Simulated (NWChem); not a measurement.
# C3H5Te (SMILES C=CC[Te]): levels of theory compared

We compute a comparison of 4 runs (UHF/def2-SVP, U-r2SCAN/def2-TZVP, UPBE0/def2-SVP, UTPSSh/def2-SVP) of C3H5Te. 

Program for the calculation: NWChem 7.3.0.

## (1) Starting point

C3H5Te: 9 atoms, total charge 0, spin state doublet. As SMILES, `C=CC[Te]`. The shape is that of a PBE0-D4/def2-TZVP optimisation.

Bond lengths: C1–C2 1.329 Å, C2–C3 1.480 Å, C3–Te4 2.164 Å, C1–H5 1.083 Å, C1–H6 1.085 Å, C2–H7 1.087 Å, C3–H8 1.088 Å, C3–H9 1.091 Å. Some angles: C1–C2–C3 124.2°, C2–C3–Te4 107.2°, C1–C2–H7 119.7°, C3–C2–H7 116.1°, C2–C1–H5 121.4°, C2–C1–H6 121.5°, C2–C3–H8 112.8°, C2–C3–H9 112.5°, Te4–C3–H8 108.5°, Te4–C3–H9 105.5°.

## (2) Energy and forces at UHF/def2-SVP (core potential) (run 1)

c3h5te.nw

```
start c3h5te
title "C3H5Te gradient"
memory 2200 mb
geometry noautosym nocenter noautoz
   C        0.170500       0.635600      -1.270300
   C        0.446500       0.359900       0.000400
   C       -0.125400      -0.783700       0.746000
   Te      -1.631900       0.012100       2.080400
   H        0.606200       1.492900      -1.768700
   H       -0.497900       0.009900      -1.853400
   H        1.107400       1.015400       0.562100
   H       -0.594200      -1.518600       0.094900
   H        0.607300      -1.269700       1.391500
end
basis spherical bse
   * library def2-SVP
end
ecp bse
   Te library def2-SVP
end
scf
   nopen 1
   uhf
   thresh 1e-08
   maxiter 80
end
task scf gradient
```

The run is started by

```
nwchem c3h5te.nw > c3h5te.out
```

What it wrote:

```text
Northwest Computational Chemistry Package (NWChem) 7.3.0
             --------------------------------------------------------

           Job information
           ---------------

    nwchem branch   = 7.3.0
    use scalapack   = T
    input           = c3h5te.nw
    prefix          = c3h5te.
    data base       = ./c3h5te.db
    status          = startup
    nproc           =        1

           Memory information
           ------------------

    heap     =     72089598 doubles =      550.0 Mbytes
    stack    =     72089595 doubles =      550.0 Mbytes
    global   =    144179200 doubles =     1100.0 Mbytes (distinct from heap & stack)
    total    =    288358393 doubles =     2200.0 Mbytes
    verify   = yes
    hardfail = no

[... 145 lines left out ...]
 Total energy =    -384.367162
[... 1 line left out ...]
 2-e energy   =     398.183444
[... 8 lines left out ...]
 Convergence threshold     :          1.000E-08
[... 19 lines left out ...]
       Final UHF  results
[... 3 lines left out ...]
      One electron energy =   -949.823380397865
[... 1 line left out ...]
 Nuclear repulsion energy =    164.441424627227
[... 46 lines left out ...]
          Final beta eigenvalues
[... 249 lines left out ...]
                     UHF Final Beta Molecular Orbital Analysis
[... 281 lines left out ...]
                         UHF ENERGY GRADIENTS

    atom               coordinates                        gradient
                 x          y          z           x          y          z
   1 C       0.322198   1.201110  -2.400519   -0.001891   0.000434  -0.003424
   2 C       0.843763   0.680112   0.000756   -0.005113  -0.006098   0.011007
   3 C      -0.236972  -1.480978   1.409736    0.000696   0.007446  -0.003869
[... 5 lines of this table left out ...]
   9 H       1.147631  -2.399385   2.629554    0.000210  -0.000100   0.002673

                 ----------------------------------------
                 |  Time  |  1-e(secs)   |  2-e(secs)   |
                 ----------------------------------------
                 |  CPU   |       0.05   |       2.83   |
                 ----------------------------------------
                 |  WALL  |       0.05   |       2.83   |
                 ----------------------------------------

 Task  times  cpu:      137.9s     wall:      137.9s
 Total times  cpu:      137.9s     wall:      137.9s
```

Run time: 2.3 min. Hardware: 1 thread of Intel Xeon Platinum 8559C (Emerald Rapids), shared host; peak memory 0.1 GiB.

## (3) Energy and forces at U-r2SCAN/def2-TZVP (core potential) (run 2)

geom.xyz

```xyz
9

C      0.170500     0.635600    -1.270300
C      0.446500     0.359900     0.000400
C     -0.125400    -0.783700     0.746000
Te    -1.631900     0.012100     2.080400
H      0.606200     1.492900    -1.768700
H     -0.497900     0.009900    -1.853400
H      1.107400     1.015400     0.562100
H     -0.594200    -1.518600     0.094900
H      0.607300    -1.269700     1.391500
```

geom.nw

```
start geom
memory total 2200 mb
geometry units angstrom noautosym nocenter noautoz
  load format xyz geom.xyz
end
basis spherical bse
  * library def2-TZVP
end
ecp bse
  Te library def2-TZVP
end
dft
  xc r2scan
  mult 2
  grid fine
  convergence energy 1e-08
  maxiter 100
  mulliken
  print low
end
task dft gradient
```

The run is started by

```
nwchem geom.nw > geom.out
```

What it wrote:

```text
Northwest Computational Chemistry Package (NWChem) 7.3.0
             --------------------------------------------------------

           Job information
           ---------------

    nwchem branch   = 7.3.0
    use scalapack   = T
    input           = geom.nw
    prefix          = geom.
    data base       = ./geom.db
    status          = startup
    nproc           =        1

           Memory information
           ------------------

    heap     =     72089598 doubles =      550.0 Mbytes
    stack    =     72089595 doubles =      550.0 Mbytes
    global   =    144179200 doubles =     1100.0 Mbytes (distinct from heap & stack)
    total    =    288358393 doubles =     2200.0 Mbytes
    verify   = yes
    hardfail = no

[... 34 lines left out ...]
            Nuclear Dipole moment (a.u.)
[... 107 lines left out ...]
   convergence    iter        energy       DeltaE   RMS-Dens  Diis-err    time
[... 13 lines left out ...]
         Total DFT energy =     -385.376306111985
      One electron energy =     -950.772105895008
           Coulomb energy =      439.888575222349
    Exchange-Corr. energy =      -38.934200066553
 Nuclear repulsion energy =      164.441424627227
[... 53 lines left out ...]
     --------------------------
     Expectation value of S2:
     --------------------------
      <S2> =      0.7557 (Exact =     0.7500)

                         DFT ENERGY GRADIENTS

    atom               coordinates                        gradient
                 x          y          z           x          y          z
   1 C       0.322198   1.201110  -2.400519    0.001039  -0.001016   0.004420
   2 C       0.843763   0.680112   0.000756   -0.001107  -0.000053  -0.003649
   3 C      -0.236972  -1.480978   1.409736   -0.002423   0.002725   0.001959
[... 5 lines of this table left out ...]
   9 H       1.147631  -2.399385   2.629554   -0.000168   0.000007  -0.000370

 Task  times  cpu:      243.0s     wall:      243.0s
 Total times  cpu:      243.0s     wall:      243.0s
```

Run time: 4.1 min. Hardware: 1 thread of Intel Xeon Platinum 8559C (Emerald Rapids), shared host; peak memory 0.16 GiB.

Run 3 isn't shown in full; the table further down has it.

## (4) Energy and gradient at UTPSSh/def2-SVP (core potential) (run 4)

run.py

```python
from ase import Atoms
from ase.calculators.nwchem import NWChem

system = Atoms(['C', 'C', 'C', 'Te', 'H', 'H', 'H', 'H', 'H'], positions=[
    [0.170500, 0.635600, -1.270300],
    [0.446500, 0.359900, 0.000400],
    [-0.125400, -0.783700, 0.746000],
    [-1.631900, 0.012100, 2.080400],
    [0.606200, 1.492900, -1.768700],
    [-0.497900, 0.009900, -1.853400],
    [1.107400, 1.015400, 0.562100],
    [-0.594200, -1.518600, 0.094900],
    [0.607300, -1.269700, 1.391500],
])

calc = NWChem(
    label='struct',
    theory='dft',
    memory='2200 mb',
    basis='def2-SVP',
    basispar='spherical bse',
    dft={'xc': 'xctpssh', 'mult': '2', 'grid': 'fine', 'convergence': 'energy 1e-08', 'iterations': '100', 'mulliken': None},
    **{'ecp bse': {'Te library': 'def2-SVP'}},
)
system.calc = calc

forces = system.get_forces()
e = system.get_potential_energy()
print(f"E = {e:.6f} eV")
print("forces (eV/A):")
for s, f in zip(system.symbols, forces):
    print(f"{s:2s} {f[0]:10.5f} {f[1]:10.5f} {f[2]:10.5f}")
```

The run is started by

```
export ASE_NWCHEM_COMMAND="nwchem PREFIX.nwi > PREFIX.nwo"
python run.py
```

What it wrote:

```text
E = -10480.055694 eV
forces (eV/A):
C    -0.09559    0.11920   -0.45493
C     0.11894   -0.09750    0.41076
C     0.11431   -0.09266   -0.05338
Te   -0.36988    0.17530    0.32494
H     0.13755    0.27274   -0.17915
H    -0.20291   -0.17761   -0.20271
H     0.20718    0.19376    0.16429
H    -0.13179   -0.23932   -0.19324
H     0.22219   -0.15401    0.18342
```

The calculator wrote struct.nwi:

```
title "struct"

permanent_dir struct

scratch_dir struct

start struct

geometry units angstrom nocenter noautosym noautoz
  C  1.7050000000000001e-01 6.3560000000000005e-01 -1.2703000000000000e+00
  C  4.4650000000000001e-01 3.5990000000000000e-01 4.0000000000000002e-04
  C  -1.2540000000000001e-01 -7.8369999999999995e-01 7.4600000000000000e-01
  Te -1.6318999999999999e+00 1.2100000000000000e-02 2.0804000000000000e+00
  H  6.0619999999999996e-01 1.4928999999999999e+00 -1.7686999999999999e+00
  H  -4.9790000000000001e-01 9.9000000000000008e-03 -1.8533999999999999e+00
  H  1.1073999999999999e+00 1.0154000000000001e+00 5.6210000000000004e-01
  H  -5.9419999999999995e-01 -1.5185999999999999e+00 9.4899999999999998e-02
  H  6.0729999999999995e-01 -1.2697000000000001e+00 1.3915000000000000e+00
end

memory 2200 mb

basis spherical bse noprint
   * library def2-SVP
end

dft
  xc xctpssh
  mult 2
  grid fine
  convergence energy 1e-08
  iterations 100
  mulliken
end
ecp bse
  Te library def2-SVP
end

task dft gradient
```

struct.nwo:

```text
Northwest Computational Chemistry Package (NWChem) 7.3.0
             --------------------------------------------------------

           Job information
           ---------------

    nwchem branch   = 7.3.0
    use scalapack   = T
    input           = struct.nwi
    prefix          = struct.
    data base       = struct/struct.db
    status          = startup
    nproc           =        1

           Memory information
           ------------------

    heap     =     72089600 doubles =      550.0 Mbytes
    stack    =     72089597 doubles =      550.0 Mbytes
    global   =    144179200 doubles =     1100.0 Mbytes (distinct from heap & stack)
    total    =    288358397 doubles =     2200.0 Mbytes
    verify   = yes
    hardfail = no

[... 125 lines left out ...]
          Convergence on energy requested:  1.00D-08
[... 24 lines left out ...]
          Convergence Information
[... 30 lines left out ...]
 1-e energy   =    -946.992031
[... 54 lines left out ...]
      One electron energy =     -950.439883946883
[... 8 lines left out ...]
                    DFT Final Alpha Molecular Orbital Analysis
[... 1467 lines left out ...]
          Convergence on gradient requested:  5.00D-04
[... 25 lines left out ...]
          total energy or number of iterations.
[... 26 lines left out ...]
                         DFT ENERGY GRADIENTS

    atom               coordinates                        gradient
                 x          y          z           x          y          z
   1 C       0.322198   1.201110  -2.400519    0.001859  -0.002318   0.008847
   2 C       0.843763   0.680112   0.000756   -0.002313   0.001896  -0.007988
   3 C      -0.236972  -1.480978   1.409736   -0.002223   0.001802   0.001038
[... 5 lines of this table left out ...]
   9 H       1.147631  -2.399385   2.629554   -0.004321   0.002995  -0.003567

                 ----------------------------------------
                 |  Time  |  1-e(secs)   |  2-e(secs)   |
                 ----------------------------------------
                 |  CPU   |       0.04   |       2.50   |
                 ----------------------------------------
                 |  WALL  |       0.04   |       2.50   |
                 ----------------------------------------

 Task  times  cpu:       72.8s     wall:       72.8s
 Total times  cpu:       72.9s     wall:       72.9s
```

It took 74 s on 1 thread of Intel Xeon Platinum 8559C (Emerald Rapids), shared host; peak memory 0.13 GiB.

## (5) Overview of the runs

```csv
run,level,core potential,SCF iteration cap,module,energy (Eh),dipole moment (D),HOMO energy (eV),LUMO energy (eV),wall time
1,UHF/def2-SVP (core potential),def2-SVP,80,scf,-383.387859,1.19,-8.02,0.16,2.3 min
2,U-r2SCAN/def2-TZVP (core potential),def2-TZVP,100,dft,-385.376306,–,–,–,4.1 min
3,UPBE0/def2-SVP (core potential),def2-SVP,100,dft,-385.071712,1.08,-5.81,-3.70,62 s
4,UTPSSh/def2-SVP (core potential),def2-SVP,100,dft,-385.134946,1.18,-5.25,-4.20,74 s
```

## (6) Summary of results

| quantity | value |
| --- | --- |
| run 4: total energy | -385.13495 Eh |
| run 4: dipole moment | 1.18 D |
| run 4: HOMO energy (highest over α and β) | -5.25 eV |
| run 4: LUMO energy (lowest over α and β) | -4.20 eV |
| run 4: ⟨S²⟩ | 0.753 |
| run 4: largest force on an atom | 0.523 eV/Å |

In words: Among the runs that give it from their own density at one geometry, the dipole moment runs from 1.08 D (UPBE0/def2-SVP) to 1.19 D (UHF/def2-SVP). Totals of different functionals can't be ranked against each other. All runs together took 8.7 min, the longest 4.1 min.
